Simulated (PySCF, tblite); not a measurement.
# C₃H₁₂GeSi: geometry, infrared bands and NMR shifts

Aim: predict the infrared bands and NMR shifts of C₃H₁₂GeSi (`[CH3][GeH2][CH2]C[SiH3]`).

Computed with tblite 0.8.0 and PySCF 2.14.0, with density-fitted response routines of our own, on a single molecule in the gas phase. Atoms are numbered from 0 throughout.

## Step 1: The molecule as given

17 atoms, charge 0, multiplicity 1; geometry from: force field or distance geometry start.

Bonds of the start (Å): C0–Ge1 1.94, Ge1–C2 1.97, C2–C3 1.53, C3–Si4 1.87, C0–H5 1.10, C0–H6 1.11, C0–H7 1.11, Ge1–H8 1.53, Ge1–H9 1.55, C2–H10 1.10, C2–H11 1.11, C3–H12 1.09, C3–H13 1.11, Si4–H14 1.48, Si4–H15 1.47, Si4–H16 1.47.

## Step 2: Optimising the geometry with GFN2-xTB

The job: settings as JSON, then the geometry in Å.

```
{"job": {"kind": "relax", "xc": "GFN2-xTB", "basis": "xTB"}, "charge": 0, "multiplicity": 1}
C     -2.512500    -0.139500     0.880000
Ge    -1.475700    -0.944400    -0.549600
C      0.438900    -0.756200    -0.149000
C      0.818300     0.729700    -0.143500
Si     2.647200     0.919100     0.221100
H     -2.252500    -0.598900     1.849100
H     -2.314900     0.955800     0.913900
H     -3.593700    -0.297500     0.686900
H     -1.794300    -0.261700    -1.886700
H     -1.822100    -2.457600    -0.627200
H      0.635600    -1.218400     0.833500
H      1.000500    -1.293700    -0.934700
H      0.589400     1.187100    -1.108800
H      0.255900     1.255400     0.653400
H      2.987000     2.359300     0.226600
H      2.961400     0.331600     1.535000
H      3.424500     0.241900    -0.830000
```

Launch:

```sh
OMP_NUM_THREADS=1 python probes_run.py task.json out
```

This one command runs all jobs of the session in turn.

Output:

```text
step      E/eV     max force
  0    -439.94951    0.860
  1    -440.00604    0.416
  2    -440.03723    0.404
  3    -440.04770    0.314
  4    -440.05695    0.178
  5    -440.05990    0.174
  6    -440.06508    0.279
  7    -440.06913    0.230
  8    -440.07205    0.132
  9    -440.07340    0.080
 10    -440.07416    0.066
 11    -440.07471    0.056
 12    -440.07522    0.049
 13    -440.07562    0.049
 14    -440.07592    0.041
 15    -440.07619    0.054
 16    -440.07651    0.061
 17    -440.07688    0.055
 18    -440.07722    0.052
 19    -440.07746    0.031
 20    -440.07764    0.036
 21    -440.07782    0.034
 22    -440.07803    0.042
 23    -440.07825    0.038
 24    -440.07846    0.034
 25    -440.07866    0.035
 26    -440.07885    0.032
 27    -440.07900    0.032
 28    -440.07912    0.026
 29    -440.07923    0.031
 30    -440.07932    0.032
 31    -440.07939    0.025
 32    -440.07944    0.020
 33    -440.07948    0.019
 34    -440.07952    0.017
 35    -440.07956    0.019
 36    -440.07959    0.014
 37    -440.07960    0.009
```

Relaxation path: (not every step is listed)

| step | energy from step 0 (eV) | largest force (eV/Å) |
| --- | --- | --- |
| 0 | 0.0000 | 0.8597 |
| 1 | -0.0565 | 0.4162 |
| 2 | -0.0877 | 0.4043 |
| 3 | -0.0982 | 0.3145 |
| 4 | -0.1074 | 0.1784 |
| 5 | -0.1104 | 0.1740 |
| 6 | -0.1156 | 0.2792 |
| 7 | -0.1196 | 0.2299 |
| 8 | -0.1225 | 0.1317 |
| 10 | -0.1247 | 0.0661 |
| 12 | -0.1257 | 0.0489 |
| 14 | -0.1264 | 0.0412 |
| 16 | -0.1270 | 0.0610 |
| 18 | -0.1277 | 0.0515 |
| 20 | -0.1281 | 0.0359 |
| 22 | -0.1285 | 0.0419 |
| 24 | -0.1290 | 0.0335 |
| 26 | -0.1293 | 0.0316 |
| 28 | -0.1296 | 0.0263 |
| 30 | -0.1298 | 0.0318 |
| 32 | -0.1299 | 0.0205 |
| 33 | -0.1300 | 0.0194 |
| 34 | -0.1300 | 0.0169 |
| 35 | -0.1301 | 0.0190 |
| 36 | -0.1301 | 0.0136 |
| 37 | -0.1301 | 0.0090 |

Distances of close pairs at the start and the end, largest changes first:

| bond | before (Å) | after (Å) | change (Å) |
| --- | --- | --- | --- |
| Ge1–H9 | 1.554 | 1.509 | -0.045 |
| C0–Ge1 | 1.941 | 1.970 | +0.029 |
| C0–H6 | 1.113 | 1.087 | -0.026 |
| C3–Si4 | 1.874 | 1.900 | +0.026 |
| Ge1–H8 | 1.535 | 1.509 | -0.026 |
| C0–H7 | 1.110 | 1.086 | -0.023 |
| Ge1–C2 | 1.965 | 1.985 | +0.020 |
| C0–H5 | 1.104 | 1.087 | -0.016 |

The next job starts from the end point, and lists it.

## Step 3: Harmonic vibrations with GFN2-xTB

The job: settings as JSON, then the geometry in Å.

```
{"job": {"kind": "ir", "xc": "GFN2-xTB", "basis": "xTB"}, "charge": 0, "multiplicity": 1}
C     -2.580012    -0.135620     0.885458
Ge    -1.493986    -0.967896    -0.532045
C      0.446908    -0.757134    -0.174511
C      0.861826     0.710897    -0.134752
Si     2.713321     0.945138     0.223781
H     -2.337374    -0.566352     1.853855
H     -2.393345     0.934191     0.935398
H     -3.641121    -0.283054     0.705542
H     -1.845096    -0.338575    -1.857821
H     -1.863927    -2.425350    -0.664028
H      0.681867    -1.235683     0.778429
H      1.019443    -1.283985    -0.939149
H      0.606286     1.179679    -1.088426
H      0.274907     1.229652     0.627004
H      3.020559     2.376804     0.235238
H      3.026314     0.358527     1.529711
H      3.496432     0.270790    -0.813758
```

Output:

```text
mode    cm-1     km/mol
  1      48.5      0.13
  2      63.7      0.50
  3     117.0      0.36
  4     124.6      0.04
  5     141.7      0.17
  6     178.1      0.82
  7     207.3      1.23
  8     392.1     35.44
  9     508.0     33.97
 10     520.9     43.37
 11     574.7     32.91
 12     584.0     48.83
 13     612.2     37.94
 14     642.8    124.85
 15     706.6    115.71
 16     759.4     79.94
 17     779.1    215.98
 18     790.1    363.66
 19     792.4    483.48
 20     805.8      2.65
 21     818.6     66.28
 22     830.5     37.57
 23     851.0    144.34
 24    1057.4     55.66
 25    1058.6      3.62
 26    1178.0     36.29
 27    1261.2      0.13
 28    1294.3      3.74
 29    1330.5      5.63
 30    1462.8      0.08
 31    1466.9      0.29
 32    1469.1      0.49
 33    1478.2      1.36
 34    1913.7    353.62
 35    1977.8    565.22
 36    2249.4    356.05
 37    2258.6    411.54
 38    2259.3    170.14
 39    2942.4      2.85
 40    2950.1    102.64
 41    2962.4     39.83
 42    2967.5     22.53
 43    3012.0     34.49
 44    3013.8     29.54
 45    3023.6     21.12
```

The strongest bands and the atoms that carry them (share of the mass-weighted mode):

| cm⁻¹ | km/mol | atoms |
| --- | --- | --- |
| 779 | 216.0 | H14 52 %, H16 23 %, H15 14 % |
| 790 | 363.7 | H15 38 %, H16 23 %, H14 17 % |
| 792 | 483.5 | H16 27 %, H15 24 %, Si4 13 % |
| 1914 | 353.6 | H9 55 %, H8 44 % |
| 1978 | 565.2 | H8 55 %, H9 44 % |
| 2249 | 356.1 | H15 93 % |
| 2259 | 411.5 | H16 63 %, H14 31 % |
| 2259 | 170.1 | H14 65 %, H16 30 % |

## Step 4: NMR shieldings: PBE0/pcSseg-1

The job, as its differences from that of step 3:

```diff
@@ -1,2 +1,2 @@
-{"job": {"kind": "ir", "xc": "GFN2-xTB", "basis": "xTB"}, "charge": 0, "multiplicity": 1}
+{"job": {"kind": "nmr", "xc": "PBE0", "basis": "pcSseg-1"}, "charge": 0, "multiplicity": 1}
 C     -2.580012    -0.135620     0.885458
```

Method: GIAO PBE0/pcSseg-1 NMR shielding, non-relativistic, gas phase.

Output:

```text
coarse grid: 59032 points
cycle   1  E = -2487.1635529053  dE = -6.560e-01  |g| = 9.209e-01  |ddm| = 3.557e+00
cycle   2  E = -2487.1233765276  dE =  4.018e-02  |g| = 9.648e-01  |ddm| = 1.001e+00
cycle   3  E = -2487.2419617080  dE = -1.186e-01  |g| = 9.415e-02  |ddm| = 6.547e-01
cycle   4  E = -2487.2437641513  dE = -1.802e-03  |g| = 3.165e-02  |ddm| = 1.091e-01
cycle   5  E = -2487.2440007587  dE = -2.366e-04  |g| = 5.544e-03  |ddm| = 3.218e-02
cycle   6  E = -2487.2440078212  dE = -7.062e-06  |g| = 1.244e-03  |ddm| = 6.392e-03
final grid: 123056 points
cycle   7  E = -2487.2440381000  dE =  9.314e-08  |g| = 1.452e-03  |ddm| = 2.947e-03
cycle   8  E = -2487.2440377649  dE =  3.352e-07  |g| = 1.849e-03  |ddm| = 2.889e-03
cycle   9  E = -2487.2440386697  dE = -9.049e-07  |g| = 1.167e-04  |ddm| = 1.568e-03
cycle  10  E = -2487.2440386725  dE = -2.795e-09  |g| = 1.662e-05  |ddm| = 1.264e-04
cycle  11  E = -2487.2440386726  dE = -7.094e-11  |g| = 3.057e-06  |ddm| = 1.792e-05
converged SCF energy = -2487.2440386726

GIAO shielding tensors (ppm)
atom      isotropic    diamagn.    paramagn.     s11        s22        s33       span
  0 C      196.050     250.853     -54.803    189.161    196.629    202.360     13.199
  1 Ge    1466.126    2755.367   -1289.241   1372.818   1453.908   1571.654    198.836
  2 C      174.505     252.160     -77.655    167.171    170.687    185.658     18.487
  3 C      179.729     252.326     -72.597    169.537    177.717    191.934     22.397
  4 Si     416.727     879.537    -462.810    384.821    395.951    469.408     84.588
  5 H       31.647      30.633       1.015     26.385     28.717     39.841     13.456
  6 H       31.241      31.648      -0.407     25.523     29.674     38.527     13.005
  7 H       31.455      28.067       3.388     25.920     27.782     40.662     14.742
  8 H       27.893      30.110      -2.216     21.594     22.954     39.132     17.538
  9 H       27.626      29.554      -1.928     20.781     22.354     39.742     18.961
 10 H       30.895      33.284      -2.389     25.430     30.584     36.669     11.239
 11 H       30.757      32.580      -1.822     24.725     30.281     37.265     12.540
 12 H       30.940      32.690      -1.750     25.129     31.001     36.689     11.561
 13 H       30.857      33.761      -2.904     24.274     32.406     35.890     11.616
 14 H       27.660      28.410      -0.750     23.996     25.279     33.705      9.709
 15 H       27.956      28.931      -0.975     24.542     26.448     32.878      8.336
 16 H       27.942      28.803      -0.861     24.561     26.267     32.999      8.438
```

It took 46 s on 1 thread of Arm Neoverse N1, shared host; peak memory 0.76 GiB.

Shifts follow as δ = σ(reference) − σ, with reference shieldings (ppm) from runs at the same level and on the same kind of geometry: ¹H TMS 31.72, ¹³C TMS 186.9, ²⁹Si TMS 349.2, ⁷³Ge GeMe4 1331. The references are single molecules in the gas phase. Atoms listed in one row are averaged.

| atoms | environment | σ (ppm) | δ (ppm) |
| --- | --- | --- | --- |
| C2 | sp3 CH2 bonded to Ge | 174.5 | 12.4 |
| C3 | sp3 CH2 bonded to Si | 179.7 | 7.2 |
| C0 | methyl carbon bonded to Ge | 196.0 | -9.1 |
| H8, H9 | hydrogen on a germanium bonded to 2 C | 27.76 | 3.96 |
| H14, H15, H16 | hydrogen on a silicon bonded to C | 27.85 | 3.86 |
| H10, H11 | hydrogen on an sp3 CH2 bonded to Ge | 30.83 | 0.89 |
| H12, H13 | hydrogen on an sp3 CH2 bonded to Si | 30.90 | 0.82 |
| H5, H6, H7 | hydrogen on a methyl carbon bonded to Ge | 31.45 | 0.27 |
| Ge1 | germanium bonded to 2 C, 2 H | 1466 | -135 |
| Si4 | silicon bonded to C, 3 H | 416.7 | -67.6 |

The run also stored atomic charges by several schemes (e):

| atoms | Mulliken | IAO | Hirshfeld | ESP fit |
| --- | --- | --- | --- | --- |
| C0 | -0.56 | -0.68 | -0.21 | -0.52 |
| Ge1 | 0.39 | 0.64 | 0.34 | 0.48 |
| C2 | -0.51 | -0.49 | -0.15 | -0.22 |
| C3 | -0.53 | -0.52 | -0.16 | -0.06 |
| Si4 | 0.51 | 0.60 | 0.31 | 0.32 |

Mayer bond orders: C0–Ge1 1.00, Ge1–C2 0.94, C2–C3 1.01, C3–Si4 0.92.

## Step 5: Outcome

```
                                                              quantity                             value
                             strongest single infrared mode (GFN2-xTB)             1978 cm⁻¹, 565 km/mol
                                          zero-point energy (GFN2-xTB)                     80.7 kcal/mol
                                ¹³C shifts against TMS (PBE0/pcSseg-1)               12.4, 7.2, -9.1 ppm
¹H shifts against TMS (PBE0/pcSseg-1, means over atoms taken as alike)  3.96, 3.86, 0.89, 0.82, 0.27 ppm
                             ⁷³Ge shifts against GeMe4 (PBE0/pcSseg-1)                          -135 ppm
                               ²⁹Si shifts against TMS (PBE0/pcSseg-1)                         -67.6 ppm
```

The optimisation took 37 steps and gained 0.130 eV; among the close pairs (by a distance rule), Ge1–H9 changed most, from 1.554 to 1.509 Å. No mode is imaginary among the 45: a minimum at this level. The strongest single mode, at 1978 cm⁻¹, moves mainly H8 and H9. GFN2-xTB is a fitted tight-binding method: band positions and strengths are rough. Its intensities can rank the bands wrongly. At PBE0/pcSseg-1: The largest span, 199 ppm, is at Ge1, where the paramagnetic term is -1289 ppm. Spin-orbit coupling is left out, which matters for shieldings and couplings at and beside the heavy atoms.
